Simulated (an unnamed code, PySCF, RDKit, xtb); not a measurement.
# C3H3FNa+: a search for the lowest isomer, part 3 of 3

Given the formula C3H3FNa+ (charge +1) and nothing else, which arrangement of the atoms is the most stable in the gas at 298.15 K, and what are its properties?

xtb, the unnamed code and PySCF; isolated molecules.

### Step 16. NMR shieldings (GIAO PBE0/pcSseg-1)

An in-house driver calls PySCF's response routines at GIAO PBE0/pcSseg-1; it has no typed input.

Output:

```text
coarse grid: 7832 points
cycle   1  E = -377.5508652756  dE =  6.047e-01  |g| = 4.839e-01  |ddm| = 2.616e+00
cycle   2  E = -377.5224658380  dE =  2.840e-02  |g| = 6.584e-01  |ddm| = 6.884e-01
cycle   3  E = -377.5910618876  dE = -6.860e-02  |g| = 8.888e-02  |ddm| = 3.743e-01
cycle   4  E = -377.5921216918  dE = -1.060e-03  |g| = 5.440e-02  |ddm| = 8.693e-02
cycle   5  E = -377.5927970259  dE = -6.753e-04  |g| = 1.492e-02  |ddm| = 3.909e-02
cycle   6  E = -377.5928453367  dE = -4.831e-05  |g| = 2.903e-03  |ddm| = 1.261e-02
cycle   7  E = -377.5928474235  dE = -2.087e-06  |g| = 4.296e-04  |ddm| = 2.410e-03
final grid: 72664 points
cycle   8  E = -377.6337246680  dE = -3.720e-05  |g| = 6.576e-03  |ddm| = 3.203e-02
cycle   9  E = -377.6337200542  dE =  4.614e-06  |g| = 8.752e-03  |ddm| = 9.628e-03
cycle  10  E = -377.6337325647  dE = -1.251e-05  |g| = 1.150e-03  |ddm| = 4.755e-03
cycle  11  E = -377.6337327485  dE = -1.838e-07  |g| = 4.427e-04  |ddm| = 8.810e-04
cycle  12  E = -377.6337327893  dE = -4.077e-08  |g| = 1.860e-04  |ddm| = 3.623e-04
cycle  13  E = -377.6337327972  dE = -7.973e-09  |g| = 1.603e-05  |ddm| = 1.262e-04
cycle  14  E = -377.6337327973  dE = -5.218e-11  |g| = 4.993e-06  |ddm| = 1.676e-05
converged SCF energy = -377.6337327973

GIAO shielding tensors (ppm)
atom      isotropic    diamagn.    paramagn.     s11        s22        s33       span
  0 C      101.927     239.127    -137.200     65.081     73.096    167.603    102.522
  1 C      105.703     267.495    -161.792      3.730     12.065    301.313    297.583
  2 C       89.262     256.196    -166.934     18.882     27.246    221.657    202.775
  3 F      415.940     475.082     -59.142    334.496    409.207    504.117    169.622
  4 Na     600.265     627.758     -27.493    586.356    597.206    617.232     30.876
  5 H       25.444      22.693       2.751     21.415     25.100     29.817      8.402
  6 H       25.444      24.740       0.704     21.415     25.100     29.817      8.402
  7 H       27.494      30.558      -3.065     23.192     23.311     35.978     12.786
```

Isotropic shieldings (absolute, not shifts):

| atoms | shielding (ppm) |
| --- | --- |
| C1 | 101.9 |
| C2 | 105.7 |
| C3 | 89.3 |
| F4 | 415.9 |
| Na5 | 600.3 |
| H6 | 25.44 |
| H7 | 25.44 |
| H8 | 27.49 |

### Step 17. One electron fewer at the same geometry (PBE0/def2-TZVPD)

Contents of input.yaml:

```yaml
crystal:
  periodic: [false, false, false]
  atoms:
    - {symbol: C, position_ang: [-0.418135, 1.376419, 1.556105]}
    - {symbol: C, position_ang: [-0.100043, -0.007491, 1.883754]}
    - {symbol: C, position_ang: [0.149954, -1.171073, 2.119179]}
    - {symbol: F, position_ang: [-0.990530, 1.387798, 0.248473]}
    - {symbol: Na, position_ang: [-1.142423, -0.587649, -0.671575]}
    - {symbol: H, position_ang: [-1.163625, 1.807206, 2.240810]}
    - {symbol: H, position_ang: [0.477245, 2.014729, 1.524352]}
    - {symbol: H, position_ang: [0.392194, -2.189338, 2.379030]}
basis:
  gaussian:
    orbitals: def2-TZVPD
magnetization:
  spin_polarized: true
  initial_magnetization: 1
total_charge: 2
hamiltonian:
  xc: {name: PBE0}
```

Run with:

```sh
$ dft run input.yaml --threads 1 --pin off --max-ram 2610MiB --events-out events.jsonl --progress --plain --runs-dir runs
```

Output, cut to the lines that bear on the results:

```text
Warning: RAYON_NUM_THREADS=1 ignored (pool sized by the plan → 1); use --threads N
[... 2 set-up lines as earlier in the session ...]
[...]
1202 factors; their error is unknown
[...]
mean field -10263.66819242 eV, -377.1828491074 hartree, gradient 1.6e-5 eV, S^2 0.753176; 2 other end points of the search recorded, 0 dependent functions left out
reference -10263.66822344 eV, -377.1828502473 hartree; 20, 19 occupied and 193, 194 virtual orbitals, 1202 factors
Total energy: -10263.66822344 eV, -377.1828502473 hartree
```

It took 41 s on 1 thread of Arm Neoverse V1, shared host; peak memory 0.79 GiB.

Difference from the parent: 15.32 eV.

### Step 18. One electron more at the same geometry (PBE0/def2-TZVPD)

input.yaml: that of step 17 with these lines changed.

```diff
@@ -14,2 +14,6 @@
     orbitals: def2-TZVPD
+scf:
+  lower_state_search: off
+hamiltonian:
+  xc: pbe0
 magnetization:
@@ -17,4 +21 @@
   initial_magnetization: 1
-total_charge: 2
-hamiltonian:
-  xc: {name: PBE0}
```

Run with:

```sh
$ dft run input.yaml --threads 1 --pin off --max-ram 2610MiB --events-out events.jsonl --progress --plain --runs-dir runs
```

Output, cut to the lines that bear on the results:

```text
Warning: RAYON_NUM_THREADS=1 ignored (pool sized by the plan → 1); use --threads N
[... 2 set-up lines as earlier in the session ...]
[...]
1202 factors; their error is unknown
[...]
mean field -10283.15281273 eV, -377.8988956966 hartree, gradient 4.8e-6 eV, S^2 0.750300; 0 other end points of the search recorded, 0 dependent functions left out
reference -10283.15287673 eV, -377.8988980486 hartree; 21, 20 occupied and 192, 193 virtual orbitals, 1202 factors
Total energy: -10283.15287673 eV, -377.8988980486 hartree
Checks for a lower state left out: stability, starts, cluster_reference, orbital_swaps, neighbouring_geometries, increment
```

It took 14 s on 1 thread of Arm Neoverse V1, shared host.

Parent less the species with the added electron: 4.17 eV.

### Step 19. The triplet at the same geometry (PBE0/def2-TZVPD)

input.yaml: that of step 18 with these lines changed.

```diff
@@ -14,8 +14,7 @@
     orbitals: def2-TZVPD
-scf:
-  lower_state_search: off
+total_charge: 1
+magnetization:
+  spin_polarized: true
+  initial_magnetization: 2
 hamiltonian:
   xc: pbe0
-magnetization:
-  spin_polarized: true
-  initial_magnetization: 1
```

Run with:

```sh
$ dft run input.yaml --threads 1 --pin off --max-ram 2610MiB --events-out events.jsonl --progress --plain --runs-dir runs
```

Output, cut to the lines that bear on the results:

```text
Warning: RAYON_NUM_THREADS=1 ignored (pool sized by the plan → 1); use --threads N
[... 2 set-up lines as earlier in the session ...]
[...]
1202 factors; their error is unknown
[...]
mean field -10273.79906306 eV, -377.5551517363 hartree, gradient 1.6e-5 eV, S^2 2.007963; 6 other end points of the search recorded, 0 dependent functions left out
reference -10273.79911197 eV, -377.5551535337 hartree; 21, 19 occupied and 192, 194 virtual orbitals, 1202 factors
Total energy: -10273.79911197 eV, -377.5551535337 hartree
```

It took 93 s on 1 thread of Arm Neoverse V1, shared host; peak memory 0.8 GiB.

It lies 5.19 eV above the singlet.

### Step 20. Stability of the closed-shell solution (PBE0/def2-SVP)

Contents of input.py:

```python
from pyscf import gto, dft

system = gto.Mole()
system.atom = '''
C   -0.418135   1.376419   1.556105
C   -0.100043  -0.007491   1.883754
C    0.149954  -1.171073   2.119179
F   -0.990530   1.387798   0.248473
Na  -1.142423  -0.587649  -0.671575
H   -1.163625   1.807206   2.240810
H    0.477245   2.014729   1.524352
H    0.392194  -2.189338   2.379030
'''
system.max_memory = 1860
system.charge = 1
system.basis = 'def2-svp'
system.verbose = 3
system.build()

ks = dft.RKS(system, xc='pbe0')
ks = ks.density_fit(auxbasis='def2-universal-jkfit')
ks.grids.level = 3
ks.max_cycle = 100
ks.kernel()
if not ks.converged:
    ks = ks.newton().run(ks.mo_coeff, ks.mo_occ)

e_tot = ks.e_tot
print('Final energy', e_tot)
mo_i, mo_e, stable_i, stable_e = ks.stability(internal=True, external=True, return_status=True)
print('stable: internal', stable_i, 'external', stable_e)
```

Run with:

```sh
$ OMP_NUM_THREADS=1 python input.py
```

Output:

```text
converged SCF energy = -377.439539615363
Final energy -377.4395396153633
<class 'pyscf.df.df_jk.DFRKS'> wavefunction is stable in the internal stability analysis
<class 'pyscf.df.df_jk.DFRKS'> wavefunction is stable in the real -> complex stability analysis
<class 'pyscf.df.df_jk.DFRKS'> wavefunction is stable in the RHF/RKS -> UHF/UKS stability analysis
stable: internal True external True
```

### Step 21. Outcome

The summary covers parts 1 to 3.

| quantity | value |
| --- | --- |
| lowest structure found | [CH][C][CH2][F][Na] ‡, singlet, Cs |
| next finalist | [CH2][C][CH][F][Na] ‡, singlet, 2.2 kcal/mol higher in G |
| share at equilibrium, among the finalists | 97.6 % |
| funnel | 59 starts, 30 minima at GFN2-xTB, 14 screening runs, 6 relaxed, 3 ranked |
| harmonic wavenumbers, lowest and highest (B3LYP-D3(BJ)/def2-SVP) | 92 and 3430 cm⁻¹ |
| rotational constants, same geometry | 0.178, 0.1358, 0.07819 cm⁻¹ |
| HOMO energy (PBE0/def2-TZVPD) | -12.84 eV |
| LUMO energy (PBE0/def2-TZVPD) | -5.33 eV |
| HOMO–LUMO gap (PBE0/def2-TZVPD) | 7.51 eV |
| lowest excitation (TD-B3LYP/def2-SVPD) | 5.71 eV (f = 0.000) |
| strongest of the states computed, same level | 6.83 eV (f = 0.078) |
| lowest triplet excitation, same level, Tamm-Dancoff | 5.24 eV |
| vertical ionisation energy | 15.32 eV |
| vertical recombination energy (electron added) | 4.17 eV |
| vertical triplet less singlet | +5.19 eV |

The lowest structure found is `[CH][C][CH2][F][Na]` ‡. The margin, 2.2 kcal/mol, is modest. GFN2-xTB, HF/STO-3G, HF/def2-SVP and MP2/def2-SVP already put its bonding pattern lowest among the structures in one piece; r2SCAN-D4/def2-SVP and B3LYP-D3(BJ)/def2-SVP favour the singlet [CH2][C][CH][F][Na] ‡. The search is not exhaustive (a finite list of starts, one conformer a finalist), so a lower isomer can't be ruled out. Patterns outside the rules of the enumeration were met only by chance. Bonds to the alkali or alkaline-earth atom are largely ionic, and its place along soft bends is ill-defined.

‡ marks the bonded skeleton alone, with all bonds drawn single: no Lewis structure was assigned that passes a check against the bond lengths.
